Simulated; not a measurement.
**NiPt2: a trial structure relaxed**

Aim: relax NiPt2 from this start, fluorite type (Fm-3m, No. 225), and see where it ends.

Program: an electronic-structure code. Level of theory: DFT PBE, scalar-relativistic, plane waves, PAW. These are calculated values, not measurements.

### 1 The structure to begin with

The structure is cubic, space group Fm-3m (No. 225). The conventional cell has a = 5.397 Å, b = 5.397 Å, c = 5.397 Å, α = 90.00°, β = 90.00°, γ = 90.00°. Ni (site symmetry m-3m) has 8 Pt at 2.34 Å as nearest neighbours. Pt (site symmetry -43m) has 4 Ni at 2.34 Å as nearest neighbours.

Structure file:

```cif
data_structure
_symmetry_space_group_name_H-M 'Fm-3m'
_symmetry_Int_Tables_number 225
_cell_length_a 5.3970
_cell_length_b 5.3970
_cell_length_c 5.3970
_cell_angle_alpha 90.000
_cell_angle_beta 90.000
_cell_angle_gamma 90.000
_cell_volume 157.20
loop_
_atom_site_label
_atom_site_type_symbol
_atom_site_symmetry_multiplicity
_atom_site_Wyckoff_symbol
_atom_site_fract_x
_atom_site_fract_y
_atom_site_fract_z
_atom_site_occupancy
Ni1 Ni 4 a 0.00000 0.00000 0.00000 1
Pt1 Pt 8 c 0.25000 0.75000 0.75000 1
```

### 2 Probe: one point at the start

Contents of input.yaml:

```yaml
crystal:
  lattice:
    - [0.0, 2.6984833654, 2.6984833654]
    - [2.6984833654, 0.0, 2.6984833654]
    - [2.6984833654, 2.6984833654, 0.0]
  atoms:
    - { symbol: Ni, position: [0.0, 0.0, 0.0], spin: 2.0 }
    - { symbol: Pt, position: [0.25, 0.25, 0.25] }
    - { symbol: Pt, position: [0.75, 0.75, 0.75] }
basis:
  ecutwfc: 420
kpoints:
  mp_grid: { grid: [6, 6, 6] }
hamiltonian:
  xc: pbe
scf:
  occupations: { method: gaussian, width: 0.1 }
  lower_state_search: "off"
output:
  forces: true
  stress: true
  eigenvalues: true
  populations: true
magnetization:
  spin_polarized: true
```

Command:

```sh
$ dft run input.yaml --threads 1 --pin off --max-ram 2560MiB --backend cpu --events-out ev --progress --plain --runs-dir out
```

Log, shortened:

```text
[...]
SCF converged after 17 iterations
Magnetization: 1.0488 μB (27.5244 up, 26.4756 down)
Absolute magnetization: 1.0877 μB (∫|ρ↑−ρ↓|, with the PAW one-centre terms)
Spin contamination: 0.0070 ħ² per cell (⟨S²⟩ above its minimum at these occupations)
Per-site moments (μB) at R_I (Å): [(0.5294703838199571, 0.9639939977770268), (0.24540249378502324, 0.963993997777027), (0.24540249378502346, 0.9639939977770268)]
Free energy (F): -30883.801138 eV
[...]
E sigma→0 (E₀):  -30883.788609 eV
Entropy (-TS):   -0.025059 eV (-8.353 meV/atom)
Fermi energy:    23.291633 eV
[...]
--- Forces (eV/Å), atoms counted from 1 ---
  atom   1  Ni    -0.00000000     0.00000000     0.00000000
  atom   2  Pt    -0.00000000    -0.00000000     0.00000000
  atom   3  Pt     0.00000000     0.00000000    -0.00000000
[...]
--- Stress (GPa, compression-positive) ---
       59.635163       0.000000      -0.000000
        0.000000      59.635163      -0.000000
        0.000000      -0.000000      59.635163
  P = ⅓ Tr σ = 59.6352 GPa (596.352 kbar)
--- Band table (eV; the first three rows and the last of 32) ---
[...]
--- Löwdin populations: 3 sites ---
  site symbol       q [e]    m [muB]
     0     Ni     17.6049     0.5109
     1     Pt     17.9408     0.2782
     2     Pt     17.9408     0.2782
  spilling = 0.009508 (of n_electrons = 54.000000)
```

Run time: 6.4 s. Hardware: 1 thread of AMD EPYC 7R43 (Zen 3), shared host; peak memory 0.37 GiB.

By site:

```tsv
atom	moment in the atom's sphere (μB)	Löwdin electrons
Ni1	0.53	17.60
Pt2	0.25	17.94
Pt3	0.25	17.94
```

The Löwdin counts miss 0.51 of the 54 electrons, which the atomic orbitals do not span, so they are no charges.

Read-out: pressure 59.6 GPa, largest force 0.00 eV/Å, gap on this mesh none (metal). With stress or forces this large, a rough relaxation on a coarse mesh goes ahead of the careful one.

### 3 Rough relaxation on the coarse mesh

Changes to input.yaml since step 2:

```diff
@@ -6,5 +6,5 @@
   atoms:
-    - { symbol: Ni, position: [0.0, 0.0, 0.0], spin: 2.0 }
-    - { symbol: Pt, position: [0.25, 0.25, 0.25] }
-    - { symbol: Pt, position: [0.75, 0.75, 0.75] }
+    - { symbol: Ni, position: [0.0, 0.0, 0.0], spin: 0.58 }
+    - { symbol: Pt, position: [0.25, 0.25, 0.25], spin: 0.27 }
+    - { symbol: Pt, position: [0.75, 0.75, 0.75], spin: 0.27 }
 basis:
@@ -25 +25,6 @@
   spin_polarized: true
+relax:
+  adjacent_minimum: "off"
+  f_tol: 0.04
+  max_steps: 70
+  cell: { stress_tol: 0.4 }
```

Command:

```sh
$ dft run input.yaml --threads 1 --pin off --max-ram 2560MiB --backend cpu --events-out ev --progress --plain --runs-dir out
```

Log:

```text
Warning: RAYON_NUM_THREADS=1 ignored (pool sized by the plan → 1); use --threads N
Engine: dft, x86_64-unknown-linux-gnu
Pseudopotentials: kind: paw
Pseudopotential: Ni, paw, valence charge 18, recommended cutoff 420 eV (normal), Ni.paw
Pseudopotential: Pt, paw, valence charge 18, recommended cutoff 420 eV (normal), Pt.paw
Functional definition: PBE
  parameter kappa = 0.804
  parameter beta = 0.06672455060314922
  exchange = pbe_x(kappa = kappa, mu = beta*pi^2/3)
  correlation = pbe_c(beta = beta)
Crystal: 3 atoms, lattice volume = 39.300 Å³
Basis set: ecut = 420 eV, 749 PW (Γ), exchange–correlation on 54×54×54 points (8 copies of the dense FFT grid, shifted against one another)
Bands: 34, of which v1, the nominal top of the filled ones, is band 27 counted from 1 (26 counted from 0)
Symmetry: 48 space group operations
Space group: Fm-3m (ITA 225), of the structure as read, at distance tolerance 3.4e-5 Å
Magnetic group: BNS 225.116 (UNI 1618), of the structure as read, at distance tolerance 3.4e-5 Å
k-points: 16 of 216
Non-local potential: Ni, projectors of the file, l = 0: 3, l = 1: 2, l = 2: 3, l = 3: 1
Non-local potential: Pt, projectors of the file, l = 0: 3, l = 1: 2, l = 2: 2, l = 3: 1
PAW form: soft (Blöchl's): semilocal exchange-correlation on the pseudo side does not see the compensation charge
PAW one-centre angular grid: Ni, 590 points (default); XC on 64 Gauss nodes
PAW one-centre angular grid: Pt, 590 points (default); XC on 64 Gauss nodes
Initial density: superposition of atomic densities (chi_scale 0.1, normalization cell)
Starting moments: Σ|m| = 1.12 μB on 3 of 3 sites
Initial wavefunctions: pseudopotential atomic-orbital guess
Functional: x = pbe(κ = 0.804, μ = 0.2195149727645171), c = pbe(β = 0.06672455060314922)
SCF iter   1: F=—  HF=-30887.484953 eV  |F-HF|=—  |Δ(HF+E_count)|=         —  Δρ=1.46e-1 (↑9.83e-2 ↓1.46e-1)  dr2=2.39e1  dr2_m=4.26e-1  M=0.386 μB ∫|m|=0.398 μB  β_m=0.30  ethr=3.10e-3  ⟨swp⟩=5.8  Hψ=3852  notcnv=0  defer=3
preconditioner: auto → Kerker (q_TF=auto, 2.877 Å⁻¹)  [metal: Δε(μ)=0.041 eV  Ē_g=11.304 eV  σ=0.100 eV  W_gap=0.22  n_scr=14 (ndim 8)  ℏωp=32.4 eV  f_vac=0.002  D(μ)=4.03/eV (n_scr^D=58)]
spin=Collinear: Kerker preconditioning applied to the charge; magnetization (m = ρ↑ − ρ↓) channel mixes plain (no charge-response kernel on spin).
SCF iter   2: F=—  HF=-30884.663335 eV  |F-HF|=—  |Δ(HF+E_count)|=    2.82e0  Δρ=5.80e-2 (↑5.80e-2 ↓4.66e-2)  dr2=2.23e0  dr2_m=3.97e-2  M=0.546 μB ∫|m|=0.558 μB  β_m=0.30  ethr=3.10e-3  ⟨swp⟩=3.1  Hψ=2529  notcnv=0  defer=53
SCF iter   3: F=—  HF=-30884.117642 eV  |F-HF|=—  |Δ(HF+E_count)|=   5.46e-1  Δρ=3.17e-2 (↑2.74e-2 ↓3.17e-2)  dr2=1.71e0  dr2_m=2.48e-2  M=0.566 μB ∫|m|=0.570 μB  β_m=0.30  ethr=3.10e-3  ⟨swp⟩=2.1  Hψ=1847  notcnv=0  defer=55
SCF iter   4: F=—  HF=-30883.818298 eV  |F-HF|=—  |Δ(HF+E_count)|=   2.99e-1  Δρ=2.65e-2 (↑1.80e-2 ↓2.65e-2)  dr2=4.99e-1  dr2_m=9.50e-3  M=0.722 μB ∫|m|=0.732 μB  β_m=0.30  ethr=3.10e-3  ⟨swp⟩=2.0  Hψ=1693  notcnv=0  defer=55
SCF iter   5: F=—  HF=-30883.884502 eV  |F-HF|=—  |Δ(HF+E_count)|=   6.62e-2  Δρ=2.68e-2 (↑2.05e-2 ↓2.68e-2)  dr2=8.21e-1  dr2_m=6.15e-3  M=0.614 μB ∫|m|=0.628 μB  β_m=0.30  ethr=9.24e-4  ⟨swp⟩=2.3  Hψ=1858  notcnv=0  defer=55
Mixer restart at iter 5: flushing history
spin-set hold released at iteration 5 (site moments contracting): the magnetisation degrees of freedom join the quasi-Newton model from the next iteration; the mixer history was flushed
SCF iter   6: F=—  HF=-30883.829726 eV  |F-HF|=—  |Δ(HF+E_count)|=   5.48e-2  Δρ=2.07e-2 (↑1.43e-2 ↓2.07e-2)  dr2=2.58e-1  dr2_m=4.52e-3  M=0.697 μB ∫|m|=0.714 μB  β_m=0.24  ethr=9.24e-4  ⟨swp⟩=2.2  Hψ=1519  notcnv=0  defer=56
SCF iter   7: F=—  HF=-30883.804575 eV  |F-HF|=—  |Δ(HF+E_count)|=   2.52e-2  Δρ=5.10e-3 (↑3.34e-3 ↓5.10e-3)  dr2=2.64e-2  dr2_m=8.61e-4  M=0.671 μB ∫|m|=0.689 μB  β_m=0.56  ethr=4.77e-4  ⟨swp⟩=2.0  Hψ=1494  notcnv=0  defer=56
SCF iter   8: F=—  HF=-30883.800595 eV  |F-HF|=—  |Δ(HF+E_count)|=   3.98e-3  Δρ=6.68e-3 (↑2.17e-3 ↓6.68e-3)  dr2=1.70e-2  dr2_m=3.70e-3  M=0.747 μB ∫|m|=0.771 μB  β_m=0.46  ethr=4.89e-5  ⟨swp⟩=2.0  Hψ=1376  notcnv=0  defer=56
SCF iter   9: F=—  HF=-30883.799974 eV  |F-HF|=—  |Δ(HF+E_count)|=   6.21e-4  Δρ=1.67e-3 (↑1.59e-3 ↓1.67e-3)  dr2=1.10e-3  dr2_m=7.90e-4  M=0.783 μB ∫|m|=0.808 μB  β_m=0.68  ethr=3.14e-5  ⟨swp⟩=1.5  Hψ=1083  notcnv=0  defer=56
SCF iter  10: F=—  HF=-30883.800955 eV  |F-HF|=—  |Δ(HF+E_count)|=   9.81e-4  Δρ=2.98e-3 (↑2.98e-3 ↓1.92e-3)  dr2=7.18e-3  dr2_m=1.71e-4  M=0.837 μB ∫|m|=0.866 μB  β_m=0.68  ethr=2.04e-6  ⟨swp⟩=2.0  Hψ=1908  notcnv=0  defer=56
SCF iter  11: F=—  HF=-30883.800746 eV  |F-HF|=—  |Δ(HF+E_count)|=   2.09e-4  Δρ=1.15e-3 (↑8.21e-4 ↓1.15e-3)  dr2=5.94e-5  dr2_m=3.40e-4  M=0.909 μB ∫|m|=0.941 μB  β_m=0.74  ethr=2.04e-6  ⟨swp⟩=2.1  Hψ=1578  notcnv=0  defer=56
SCF iter  12: F=—  HF=-30883.801093 eV  |F-HF|=—  |Δ(HF+E_count)|=   3.47e-4  Δρ=1.47e-3 (↑4.08e-4 ↓1.47e-3)  dr2=8.43e-4  dr2_m=1.99e-4  M=0.979 μB ∫|m|=1.014 μB  β_m=0.44  ethr=1.10e-7  ⟨swp⟩=2.1  Hψ=1901  notcnv=0  defer=56
SCF iter  13: F=—  HF=-30883.801118 eV  |F-HF|=—  |Δ(HF+E_count)|=   2.51e-5  Δρ=1.99e-4 (↑1.99e-4 ↓1.94e-4)  dr2=4.85e-5  dr2_m=2.66e-6  M=1.019 μB ∫|m|=1.056 μB  β_m=0.83  ethr=1.10e-7  ⟨swp⟩=2.4  Hψ=1733  notcnv=0  defer=56
SCF iter  14: F=—  HF=-30883.801135 eV  |F-HF|=—  |Δ(HF+E_count)|=   1.72e-5  Δρ=6.28e-5 (↑5.46e-5 ↓6.28e-5)  dr2=5.23e-6  dr2_m=2.39e-7  M=1.040 μB ∫|m|=1.078 μB  β_m=0.91  ethr=8.99e-8  ⟨swp⟩=2.0  Hψ=1625  notcnv=0  defer=56
SCF iter  15: F=—  HF=-30883.801138 eV  |F-HF|=—  |Δ(HF+E_count)|=   3.01e-6  Δρ=2.19e-5 (↑2.19e-5 ↓1.68e-5)  dr2=3.15e-7  dr2_m=7.79e-8  M=1.045 μB ∫|m|=1.084 μB  β_m=0.96  ethr=9.68e-9  ⟨swp⟩=2.0  Hψ=1487  notcnv=0  defer=56
SCF iter  16: F=-30883.801138 eV  HF=-30883.801138 eV  |F-HF|=1.16e-9  |Δ(HF+E_count)|=   3.92e-7  Δρ=4.85e-6 (↑3.43e-6 ↓4.85e-6)  dr2=1.83e-8  dr2_m=5.18e-10  M=1.049 μB ∫|m|=1.087 μB  ethr=1.85e-10  ⟨swp⟩=10.5  Hψ=5097  notcnv=0
SCF 1 converged in 16 iterations: F = -30883.801138 eV  dr2 = 1.83e-8
relax step   1: F+E_penalty+E_count = -30883.80113824 eV  Δ(F+E_penalty+E_count) = +0.000e0 eV  max|allowed force component| = 4.009e-17 eV/Å  Δτ_max = 0.0000 Å  P = +59.635 GPa  Ω = 39.300 Å³  (16 SCF iters, dr2 threshold 1.00e-7 eV, accepted)
[... from here on, the SCF cycles and remarks between the steps are left out ...]
relax step   2: F+E_penalty+E_count = -30885.03373705 eV  Δ(F+E_penalty+E_count) = -1.233e0 eV  max|allowed force component| = 9.406e-17 eV/Å  Δτ_max = 0.0000 Å  P = +11.756 GPa  Ω = 45.332 Å³  energy of the carried Pulay correction = -3.926e-3 eV  (12 SCF iters, dr2 threshold 3.00e-7 eV, accepted)
relax step   3: F+E_penalty+E_count = -30885.11326257 eV  Δ(F+E_penalty+E_count) = -7.953e-2 eV  max|allowed force component| = 1.727e-16 eV/Å  Δτ_max = 0.0000 Å  P = +3.109 GPa  Ω = 47.105 Å³  energy of the carried Pulay correction = -4.977e-3 eV  (9 SCF iters, dr2 threshold 3.00e-7 eV, accepted)
relax step   4: F+E_penalty+E_count = -30885.11989239 eV  Δ(F+E_penalty+E_count) = -6.630e-3 eV  max|allowed force component| = 1.912e-16 eV/Å  Δτ_max = 0.0000 Å  P = +0.275 GPa  Ω = 47.776 Å³  energy of the carried Pulay correction = -5.364e-3 eV  (8 SCF iters, dr2 threshold 3.00e-7 eV, accepted)
relax step   5: F+E_penalty+E_count = -30885.12798563 eV  Δ(F+E_penalty+E_count) = -8.093e-3 eV  max|allowed force component| = 1.542e-16 eV/Å  Δτ_max = 0.0000 Å  P = +0.624 GPa  Ω = 47.776 Å³  stress off target by 6.24e-1 GPa  SCF on the basis re-selected at this cell (its energy is not comparable with the rows above)  (9 SCF iters)
relax step   6: F+E_penalty+E_count = -30885.12823439 eV  Δ(F+E_penalty+E_count) = -2.488e-4 eV  max|allowed force component| = 4.318e-17 eV/Å  Δτ_max = 0.0000 Å  P = +0.033 GPa  Ω = 47.930 Å³  energy of the carried Pulay correction = -6.564e-5 eV  (6 SCF iters, dr2 threshold 3.00e-7 eV, accepted)
relax step   7: F+E_penalty+E_count = -30885.12832173 eV  Δ(F+E_penalty+E_count) = -8.733e-5 eV  max|allowed force component| = 7.556e-17 eV/Å  Δτ_max = 0.0000 Å  P = +0.028 GPa  Ω = 47.930 Å³  stress off target by 2.78e-2 GPa  SCF on the basis re-selected at this cell (its energy is not comparable with the rows above)  (7 SCF iters)
basis re-selected at this cell: Δ(F+E_penalty+E_count) = -8.733e-5 eV, ΔP = -0.006 GPa vs the last step (what re-selecting the basis moved, of the pressure what is left beyond the Pulay correction that the steps carried, after the strain that the cell walked since its last selection, with what the two solves' SCF thresholds leave and, on support functions, any second-order correction that the steps lacked; it is no measure of the basis error at this ecutwfc). This SCF's stress stands 2.78e-2 GPa from its target on what of the cell is left free (relax.cell.stress_tol is 4.00e-1 GPa) and its largest allowed force component is 7.56e-17 eV/Å (relax.f_tol is 4.00e-2 eV/Å): within both
SCF converged after 7 iterations
Magnetization: 1.7398 μB (27.8699 up, 26.1301 down)
Absolute magnetization: 1.8593 μB (∫|ρ↑−ρ↓|, with the PAW one-centre terms)
Spin contamination: 0.0219 ħ² per cell (⟨S²⟩ above its minimum at these occupations)
Per-site moments (μB) at R_I (Å): [(0.9140695870890143, 1.0299472235466882), (0.41798474425887255, 1.0299472235466882), (0.41798474425887217, 1.0299472235466882)]
Free energy (F): -30885.128322 eV
Harris-Foulkes:  -30885.128322 eV  (|F-HF|=1.08e-9)
Internal energy: -30885.110580 eV  (E = F + TS)
E sigma→0 (E₀):  -30885.119451 eV
Entropy (-TS):   -0.017742 eV (-5.914 meV/atom)
Fermi energy:    17.937548 eV
--- Per-component energies (eV) ---
  E_band       = -729.857536
  E_kinetic    = 1554.452191
  E_local      = -7668.356092  (includes V_loc(G=0)·N_el)
  E_nonlocal   = 1035.309192
  E_hartree    = 3081.336241
  E_xc         = -607.060677
  E_vxc        = -713.177782  (∫ρ·V_xc dr)
  E_paw        = -20536.903465  (= ΣΔE_a)
  E_vpaw       = -1100.757523  (= ΣTr[D̂ρ^β])
  E_aug_tail   = 0.000914  (compensation charges beyond the density's cutoff)
  E_ewald      = -7743.888884
  E_smearing   = -0.017742  (= −TS)
  E_closure    = -0.000000  (closes the sum)
  Σ components = -30885.128322   (vs F -30885.128322, Δ=0.00e0)
--- Forces (eV/Å), atoms counted from 1 ---
  atom   1  Ni     0.00000000    -0.00000000     0.00000000
  atom   2  Pt     0.00000000     0.00000000     0.00000000
  atom   3  Pt     0.00000000    -0.00000000    -0.00000000
  max |Σ_I F_I| component: 5.55e-17 eV/Å
--- Stress (GPa, compression-positive) ---
        0.027845       0.000000       0.000000
        0.000000       0.027845       0.000000
        0.000000       0.000000       0.027845
  P = ⅓ Tr σ = 0.0278 GPa (0.278 kbar)
--- Band table (eV; the first three rows and the last of 32) ---
  k-point 0 ↑: bands = ["-86.0269", "-80.3411", "-80.3228", "-46.4098", "-46.4098", "-46.4098", "-34.6436", "-34.6436", "-34.6436", "-34.5103", "-34.5103", "-34.5103", "9.2927", "12.4659", "12.4659", "13.2213", "13.2213", "13.2213", "14.6252", "14.6252", "14.6252", "16.7372", "16.7372", "17.4383", "17.4383", "17.4383", "18.0947", "18.0947", "25.7691", "25.7691", "25.7691", "26.5077", "27.5602", "28.3696"]
[... 3 lines left out ...]
--- Relaxed structure (5 steps of the walk, 5 accepted, 2 SCFs on fresh bases) ---
  F+E_penalty+E_count = -30885.12832173 eV   max|allowed force component| = 7.556e-17 eV/Å   (the final SCF, on the basis selected at the relaxed cell)
  cell:  # Å, volume = 47.9304 Å³
    - [-2.7387624779276747e-34, 2.883104517652306, 2.883104517652306]
    - [2.8831045176523067, 1.458550245440992e-33, 2.883104517652306]
    - [2.8831045176523067, 2.883104517652306, 1.5286116098686765e-34]
  atoms:
    - { symbol: Ni, position: [-9.293076673765074e-37, 1.8648107192022137e-35, 1.6101804183410485e-34] }
    - { symbol: Pt, position: [0.24999999999999994, 0.25, 0.25] }
    - { symbol: Pt, position: [0.75, 0.75, 0.75] }
--- Löwdin populations: 3 sites ---
  site symbol       q [e]    m [muB]
     0     Ni     17.5292     0.8863
     1     Pt     18.0004     0.4496
     2     Pt     18.0004     0.4496
  spilling = 0.008706 (of n_electrons = 54.000000)
```

Wall time 30 s (1 thread of AMD EPYC 7R43 (Zen 3), shared host); peak memory 0.39 GiB.

The steps of the relaxation:

| step | energy from step 1 (eV/cell) | largest force component (eV/Å) | pressure (GPa) | volume (Å³) |
| --- | --- | --- | --- | --- |
| 1 | 0.0000 | 0.0000 | 59.63 | 39.30 |
| 2 | -1.2326 | 0.0000 | 11.76 | 45.33 |
| 3 | -1.3121 | 0.0000 | 3.11 | 47.10 |
| 4 | -1.3188 | 0.0000 | 0.27 | 47.78 |
| 5 | -1.3268 | 0.0000 | 0.62 | 47.78 |
| 6 | -1.3271 | 0.0000 | 0.03 | 47.93 |
| 7 | -1.3272 | 0.0000 | 0.03 | 47.93 |

Step 1 is the start. Steps 5, 7 each repeat the geometry before them on a plane-wave basis chosen anew, so the energy can jump there without any move.

Lengths and angles in the start's conventional setting:

|  | before | after | change |
| --- | --- | --- | --- |
| a (Å) | 5.397 | 5.766 | +6.8 % |
| b (Å) | 5.397 | 5.766 | +6.8 % |
| c (Å) | 5.397 | 5.766 | +6.8 % |
| volume (Å³/atom) | 13.10 | 15.98 | +22.0 % |
| shortest distance (Å) | 2.337 | 2.497 | +6.8 % |
| space group (0.01 Å) | Fm-3m | Fm-3m | same |

The run keeps the 48 symmetry operations of the start, so it could not have lowered the symmetry.

Site by site:

```tsv
atom	moment in the atom's sphere (μB)	Löwdin electrons
Ni1	0.91	17.53
Pt2	0.42	18.00
Pt3	0.42	18.00
```

The Löwdin counts miss 0.47 of the 54 electrons, which the atomic orbitals do not span, so they are no charges.

### 4 Full relaxation

Contents of input.yaml:

```yaml
crystal:
  lattice:
    - [0.0, 2.8831045177, 2.8831045177]
    - [2.8831045177, 0.0, 2.8831045177]
    - [2.8831045177, 2.8831045177, 0.0]
  atoms:
    - { symbol: Ni, position: [0.0, 0.0, 0.0], spin: 1.01 }
    - { symbol: Pt, position: [0.25, 0.25, 0.25], spin: 0.46 }
    - { symbol: Pt, position: [0.75, 0.75, 0.75], spin: 0.46 }
basis:
  ecutwfc: 420
kpoints:
  mp_grid: { grid: [14, 14, 14] }
hamiltonian:
  xc: pbe
scf:
  occupations: { method: gaussian, width: 0.1 }
output:
  forces: true
  stress: true
  eigenvalues: true
  populations: true
magnetization:
  spin_polarized: true
relax:
  adjacent_minimum: "off"
  f_tol: 0.01
  max_steps: 80
  cell: { stress_tol: 0.05 }
```

Command:

```sh
$ dft run input.yaml --threads 1 --pin off --max-ram 2560MiB --backend cpu --events-out ev --progress --plain --runs-dir out
```

Log, shortened:

```text
Warning: RAYON_NUM_THREADS=1 ignored (pool sized by the plan → 1); use --threads N
[...]
[... 4 set-up lines as earlier in the session ...]
[...]
Crystal: 3 atoms, lattice volume = 47.930 Å³
Basis set: ecut = 420 eV, 941 PW (Γ), exchange–correlation on 60×60×60 points (8 copies of the dense FFT grid, shifted against one another)
Bands: 34, of which v1, the nominal top of the filled ones, is band 27 counted from 1 (26 counted from 0)
[... 1 set-up line as earlier in the session ...]
Space group: Fm-3m (ITA 225), of the structure as read, at distance tolerance 3.6e-5 Å
Magnetic group: BNS 225.116 (UNI 1618), of the structure as read, at distance tolerance 3.6e-5 Å
k-points: 104 of 2744
[...]
Starting moments: Σ|m| = 1.93 μB on 3 of 3 sites
[...]
  P = ⅓ Tr σ = -0.0241 GPa (-0.241 kbar)
--- Band table (eV; the first three rows and the last of 208) ---
[...]
--- Relaxed structure (2 steps of the walk, 2 accepted, 1 SCFs on fresh bases) ---
  F+E_penalty+E_count = -30885.12157919 eV   max|allowed force component| = 2.220e-16 eV/Å   (the final SCF, on the basis selected at the relaxed cell)
  cell:  # Å, volume = 47.9580 Å³
    - [1.2738430082238976e-35, 2.883657803346308, 2.883657803346308]
    - [2.883657803346308, 2.3884556404198077e-35, 2.883657803346308]
    - [2.883657803346308, 2.883657803346308, -1.5923037602798714e-36]
  atoms:
    - { symbol: Ni, position: [-4.1750349591983597e-36, -6.958391598663932e-36, -1.34528904240836e-35] }
    - { symbol: Pt, position: [0.25000000000000006, 0.25000000000000006, 0.25000000000000006] }
    - { symbol: Pt, position: [0.7500000000000001, 0.7500000000000001, 0.7500000000000001] }
--- Löwdin populations: 3 sites ---
  site symbol       q [e]    m [muB]
     0     Ni     17.5314     0.9053
     1     Pt     17.9990     0.4559
     2     Pt     17.9990     0.4559
  spilling = 0.008715 (of n_electrons = 54.000000)
```

Run time: 90 s. Hardware: 1 thread of AMD EPYC 7R43 (Zen 3), shared host; peak memory 0.59 GiB.

Relaxation path:

```csv
step,energy from step 1 (eV/cell),largest force component (eV/Å),pressure (GPa),volume (Å³)
1,0.0000,0.0000,0.08,47.93
2,0.0000,0.0000,-0.02,47.96
3,0.0000,0.0000,-0.02,47.96
```

Step 1 is the start. Step 3 repeats the geometry before it on a plane-wave basis chosen anew for that cell, so its energy need not be comparable with the rows above.

Lengths and angles in the start's conventional setting:

|  | before | after | change |
| --- | --- | --- | --- |
| a (Å) | 5.766 | 5.767 | 0.0 % |
| b (Å) | 5.766 | 5.767 | 0.0 % |
| c (Å) | 5.766 | 5.767 | 0.0 % |
| volume (Å³/atom) | 15.98 | 15.99 | +0.1 % |
| shortest distance (Å) | 2.497 | 2.497 | 0.0 % |
| space group (0.01 Å) | Fm-3m | Fm-3m | same |

Forces and stress were held to the start's 48 operations: a distortion of lower symmetry was not tested.

Per atom:

```tsv
atom	moment in the atom's sphere (μB)	Löwdin electrons
Ni1	0.93	17.53
Pt2	0.42	18.00
Pt3	0.42	18.00
```

The Löwdin counts miss 0.47 of the 54 electrons, which the atomic orbitals do not span, so they are no charges.

(Part 1 of 2 ends here.)
